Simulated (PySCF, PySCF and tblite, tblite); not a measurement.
# C₉H₁₄O: conformers and averaged spectra, part 4 of 4

PySCF and tblite. Atoms count from 0. Earlier steps stand in the parts before.

## Step 17: Shieldings, conformer 4: HCTH407/pcSseg-1 in cyclohexane

The job: settings as JSON, then the geometry in Å.

```
{"job": {"xc": "HCTH407", "basis": "pcSseg-1", "solvent": "cyclohexane", "kind": "nmr", "pop": false}, "charge": 0, "multiplicity": 1}
C      2.157601     0.715387     1.275089
C      1.465835     0.381857    -0.051738
C      2.239343    -0.737844    -0.755972
C     -0.016555     0.022924     0.205566
C     -0.701960    -0.729447    -0.946667
C     -2.126725    -1.129759    -0.554766
C     -2.889524     0.024137     0.014649
C     -2.291033     1.115739     0.490029
C     -0.824916     1.282443     0.509113
O     -0.313635     2.347789     0.760962
H      1.653827     1.540716     1.774632
H      2.153368    -0.151804     1.938001
H      3.192508     1.005593     1.090381
H      1.492476     1.274867    -0.690390
H      3.296603    -0.473435    -0.799259
H      2.144510    -1.680090    -0.213784
H      1.888743    -0.879769    -1.778129
H     -0.077948    -0.609084     1.103987
H     -0.730878    -0.092537    -1.836647
H     -0.142752    -1.634023    -1.195635
H     -2.655768    -1.530598    -1.424720
H     -2.093109    -1.928964     0.196711
H     -3.971586    -0.069765     0.022435
H     -2.860159     1.955431     0.873710
```

Output:

```text
coarse grid: 19544 points
cycle   1  E = -426.2183306868  dE =  9.784e-01  |g| = 1.002e+00  |ddm| = 4.478e+00
cycle   2  E = -425.2079468105  dE =  1.010e+00  |g| = 2.280e+00  |ddm| = 3.993e+00
cycle   3  E = -426.3666581572  dE = -1.159e+00  |g| = 5.622e-01  |ddm| = 3.531e+00
cycle   4  E = -426.4442807363  dE = -7.762e-02  |g| = 1.160e-01  |ddm| = 6.427e-01
cycle   5  E = -426.4454646326  dE = -1.184e-03  |g| = 8.865e-02  |ddm| = 1.618e-01
cycle   6  E = -426.4473420047  dE = -1.877e-03  |g| = 2.681e-02  |ddm| = 9.607e-02
cycle   7  E = -426.4475394478  dE = -1.974e-04  |g| = 6.499e-03  |ddm| = 2.895e-02
cycle   8  E = -426.4475490710  dE = -9.623e-06  |g| = 1.713e-03  |ddm| = 8.409e-03
final grid: 187288 points
cycle   9  E = -426.5208456892  dE = -2.024e-04  |g| = 1.035e-02  |ddm| = 8.497e-02
cycle  10  E = -426.5207410864  dE =  1.046e-04  |g| = 2.401e-02  |ddm| = 3.120e-02
cycle  11  E = -426.5208673708  dE = -1.263e-04  |g| = 5.006e-03  |ddm| = 2.414e-02
cycle  12  E = -426.5208729017  dE = -5.531e-06  |g| = 3.370e-04  |ddm| = 4.502e-03
cycle  13  E = -426.5208729236  dE = -2.192e-08  |g| = 1.768e-04  |ddm| = 6.734e-04
cycle  14  E = -426.5208729308  dE = -7.130e-09  |g| = 6.387e-05  |ddm| = 2.671e-04
cycle  15  E = -426.5208729316  dE = -8.102e-10  |g| = 2.971e-05  |ddm| = 7.993e-05
converged SCF energy = -426.5208729316

GIAO shielding tensors (ppm)
atom      isotropic    diamagn.    paramagn.     s11        s22        s33       span
  0 C      156.653     247.600     -90.947    139.347    145.932    184.681     45.333
  1 C      148.250     244.505     -96.254    140.568    148.662    155.520     14.953
  2 C      160.674     247.640     -86.966    148.192    154.558    179.272     31.080
  3 C      125.596     253.487    -127.891    102.812    133.102    140.872     38.060
  4 C      149.045     248.631     -99.586    133.142    151.343    162.651     29.509
  5 C      148.927     250.523    -101.596    136.393    152.453    157.934     21.541
  6 C       29.737     255.674    -225.937    -88.834     27.382    150.662    239.497
  7 C       51.695     252.813    -201.119    -39.201     62.879    131.406    170.607
  8 C      -15.468     250.643    -266.111    -91.826    -52.805     98.227    190.052
  9 O     -275.052     403.299    -678.351   -848.775   -321.329    344.947   1193.722
 10 H       29.376      31.753      -2.377     23.755     29.445     34.927     11.171
 11 H       31.181      31.371      -0.190     28.053     29.352     36.139      8.086
 12 H       30.518      29.624       0.894     26.608     27.807     37.138     10.530
 13 H       29.650      33.748      -4.098     27.156     28.171     33.623      6.467
 14 H       30.677      29.562       1.115     26.468     28.750     36.814     10.346
 15 H       30.991      31.839      -0.848     27.537     29.497     35.939      8.402
 16 H       30.349      31.628      -1.279     25.325     29.645     36.075     10.750
 17 H       29.809      35.939      -6.131     25.663     31.409     32.353      6.690
 18 H       29.973      33.426      -3.453     25.570     30.103     34.247      8.677
 19 H       29.327      33.689      -4.362     23.062     31.022     33.898     10.835
 20 H       29.060      28.881       0.179     24.697     27.381     35.102     10.405
 21 H       28.958      30.838      -1.880     25.362     27.692     33.820      8.458
 22 H       24.302      28.062      -3.760     22.189     23.236     27.480      5.291
 23 H       25.526      29.758      -4.232     24.069     24.682     27.828      3.759
```

It took 37 s on 1 thread of AMD EPYC 7B13, shared host; peak memory 1.1 GiB.

In short: HOMO -5.62 eV, LUMO -2.43 eV; dipole 3.90 D.

## Step 18: Single-point energy, conformer 4: OPBE/pcseg-1 in cyclohexane

The job, as its differences from that of step 17:

```diff
@@ -1,2 +1,2 @@
-{"job": {"xc": "HCTH407", "basis": "pcSseg-1", "solvent": "cyclohexane", "kind": "nmr", "pop": false}, "charge": 0, "multiplicity": 1}
+{"job": {"xc": "OPBE", "basis": "pcseg-1", "solvent": "cyclohexane", "kind": "sp"}, "charge": 0, "multiplicity": 1}
 C      2.157601     0.715387     1.275089
```

Output:

```text
coarse grid: 19544 points
cycle   1  E = -426.1034230929  dE =  9.708e-01  |g| = 8.479e-01  |ddm| = 4.956e+00
cycle   2  E = -425.4390250125  dE =  6.644e-01  |g| = 1.903e+00  |ddm| = 3.388e+00
cycle   3  E = -426.2267854099  dE = -7.878e-01  |g| = 4.327e-01  |ddm| = 2.806e+00
cycle   4  E = -426.2727311887  dE = -4.595e-02  |g| = 7.292e-02  |ddm| = 5.454e-01
cycle   5  E = -426.2732269166  dE = -4.957e-04  |g| = 5.551e-02  |ddm| = 1.240e-01
cycle   6  E = -426.2739757469  dE = -7.488e-04  |g| = 1.810e-02  |ddm| = 7.496e-02
cycle   7  E = -426.2740647696  dE = -8.902e-05  |g| = 4.536e-03  |ddm| = 2.193e-02
cycle   8  E = -426.2740697110  dE = -4.941e-06  |g| = 9.527e-04  |ddm| = 6.208e-03
final grid: 187288 points
cycle   9  E = -426.3208164028  dE = -6.436e-05  |g| = 2.714e-02  |ddm| = 9.755e-02
cycle  10  E = -426.3197525210  dE =  1.064e-03  |g| = 7.576e-02  |ddm| = 1.014e-01
cycle  11  E = -426.3209664934  dE = -1.214e-03  |g| = 5.820e-03  |ddm| = 7.895e-02
cycle  12  E = -426.3209750105  dE = -8.517e-06  |g| = 7.151e-04  |ddm| = 6.231e-03
cycle  13  E = -426.3209750695  dE = -5.896e-08  |g| = 5.109e-04  |ddm| = 1.303e-03
cycle  14  E = -426.3209751392  dE = -6.972e-08  |g| = 1.197e-04  |ddm| = 6.301e-04
cycle  15  E = -426.3209751429  dE = -3.691e-09  |g| = 4.215e-05  |ddm| = 1.922e-04
cycle  16  E = -426.3209751433  dE = -4.210e-10  |g| = 9.351e-06  |ddm| = 5.494e-05
converged SCF energy = -426.3209751433
```

Wall time 17 s (1 thread of AMD EPYC 7B13, shared host); peak memory 1 GiB.

In short: HOMO -5.48 eV, LUMO -2.30 eV; dipole 3.96 D.

## Step 19: The ensemble: properties at HCTH407/pcSseg-1 in cyclohexane

The job: settings as JSON, then the geometry in Å.

```
{"job": {"study": "conf", "smiles": "CC(C)[C@@H]1CCC=CC1=O", "search": {"seed": 5347, "n_embed": 90, "ff_keep": 18, "window": 2.0, "nmax": 6, "temps": [250, 298.15, 400, 500, 600], "t_ref": 298.15, "order": 0.0005, "w0": 100.0}, "level": {"nmr": {"xc": "HCTH407", "basis": "pcSseg-1", "solvent": "cyclohexane"}, "sp": {"xc": "OPBE", "basis": "pcseg-1", "solvent": "cyclohexane"}, "alter": {"geometry": "GFN1-xTB"}, "change": "HCTH407/pcSseg-1; solvent cyclohexane; energies OPBE/pcseg-1; GFN1-xTB geometries", "top": 4}, "kind": "conf"}, "charge": 0, "multiplicity": 1}
C      2.081693     1.510786     0.353463
C      1.369561     0.517944    -0.569084
C      2.062197    -0.846872    -0.536911
C     -0.134453     0.421103    -0.238823
C     -0.455857    -0.227150     1.114535
C     -1.960437    -0.164702     1.385471
C     -2.736748    -0.708720     0.227101
C     -2.236582    -0.778319    -1.007056
C     -0.888446    -0.291301    -1.356602
O     -0.435929    -0.408970    -2.471073
H      1.588278     2.483016     0.321840
H      2.088711     1.157863     1.385820
H      3.115123     1.638202     0.029875
H      1.434988     0.902087    -1.596167
H      3.087172    -0.745298    -0.894947
H      2.092903    -1.253978     0.474755
H      1.539945    -1.550203    -1.184905
H     -0.539878     1.444482    -0.231262
H     -0.137422    -1.274084     1.111499
H      0.080417     0.285950     1.916978
H     -2.204480    -0.725535     2.292549
H     -2.266687     0.875027     1.557200
H     -3.745796    -1.049886     0.439465
H     -2.810008    -1.191678    -1.829736
```

Output:

```text
conformer  sym    E(xTB)   E(DFT)   G(298.15 K)  weight  dipole/D
    1     C1      0.000    0.000    0.000   0.5906    3.930
    2     C1      0.158    0.139    0.316   0.3464    4.145
    3     C1      0.628    1.454    1.505   0.0466    3.973
    4     C1      1.012    2.016    2.123   0.0164    3.962

mean shielding (ppm) by class
class atoms           250 K   298.15 K      400 K      500 K      600 K
  0 C  0            160.385    160.426    160.525    160.611    160.678
  1 C  1            150.044    149.843     149.45    149.129    148.872
  2 C  2            162.559    162.327    161.947    161.676    161.473
  3 C  3            125.254    125.258    125.295    125.342    125.386
  4 C  4            153.798     153.57     153.14    152.795    152.518
  5 C  5            151.127    151.181    151.197    151.161     151.11
  6 C  6             29.185     29.221     29.276     29.314     29.342
  7 C  7             52.166     52.177     52.161     52.128     52.093
  8 C  8            -14.114     -14.15    -14.205    -14.245    -14.275
  9 O  9           -279.702   -280.232   -280.861   -281.147   -281.282
 10 H  10,11,12      30.585     30.583     30.576     30.569     30.562
 11 H  13            29.098      29.14      29.21     29.261     29.301
 12 H  14,15,16      30.641     30.625     30.598     30.578     30.564
 13 H  17            29.586     29.596     29.606     29.611     29.614
 14 H  18            29.613     29.601     29.587     29.581     29.579
 15 H  19            29.517     29.517     29.518      29.52     29.522
 16 H  20            29.002     29.001     29.001     29.003     29.005
 17 H  21            29.094     29.097     29.096     29.092     29.087
 18 H  22            24.254     24.257     24.261     24.264     24.266
 19 H  23            25.549     25.553     25.558     25.561     25.563
```

Against the first level, at 298 K (shieldings, ppm; largest changes first):

| atoms | PBE0/pcSseg-1 | HCTH407/pcSseg-1 in cyclohexane | change |
| --- | --- | --- | --- |
| O9 | -321.3 | -280.2 | +41.0 |
| C1 | 157.5 | 149.8 | -7.6 |
| C4 | 159.4 | 153.6 | -5.8 |
| C3 | 130.3 | 125.3 | -5.1 |
| C0 | 165.2 | 160.4 | -4.8 |
| C5 | 155.8 | 151.2 | -4.6 |
| C2 | 166.9 | 162.3 | -4.6 |
| C8 | -17.9 | -14.2 | +3.7 |
| C7 | 49.2 | 52.2 | +3.0 |
| H18 | 30.05 | 29.60 | -0.45 |

Weights: from PBE0/pcSseg-1 energies 1: 74 %, 2: 10 %, 3: 11 %, 4: 4 %; from OPBE/pcseg-1 in cyclohexane energies 1: 59 %, 2: 35 %, 3: 5 %, 4: 2 % (with a dispersion term where the level has one and the same thermal terms, so they don't follow from the SCF energies alone).

## Step 20: Summary of results

What follows sums up all 4 parts.

| quantity | value |
| --- | --- |
| conformers | 4; the first in weight is no. 1 (C1), 74 % at 298 K |
| root-mean-square dipole | 3.59 D |
| averaged 13C shifts (PBE0/pcSseg-1) | 204.8, 157.7, 137.8, 56.6, 31.1, 29.4, 27.5, 21.7, 20.0 ppm |
| averaged 1H shifts (PBE0/pcSseg-1) | 7.26, 6.23, 2.55, 2.45, 2.43, 1.88, 1.85, 1.67, 1.00, 0.87 ppm |

**Reading.** At 298 K conformer 1 holds 74 % of the ensemble (81 % at 250 K, 50 % at 600 K). Among conformers over 5 %, H13 differs by 1.46 ppm, while the average moves by 0.39 ppm from 250 to 600 K. Going from PBE0/pcSseg-1 to HCTH407/pcSseg-1 in cyclohexane moves O9 most, by 41.0 ppm of raw shielding (the geometries differ too); the energies behind both averages, dispersion terms included where typed, rank the same conformer first.
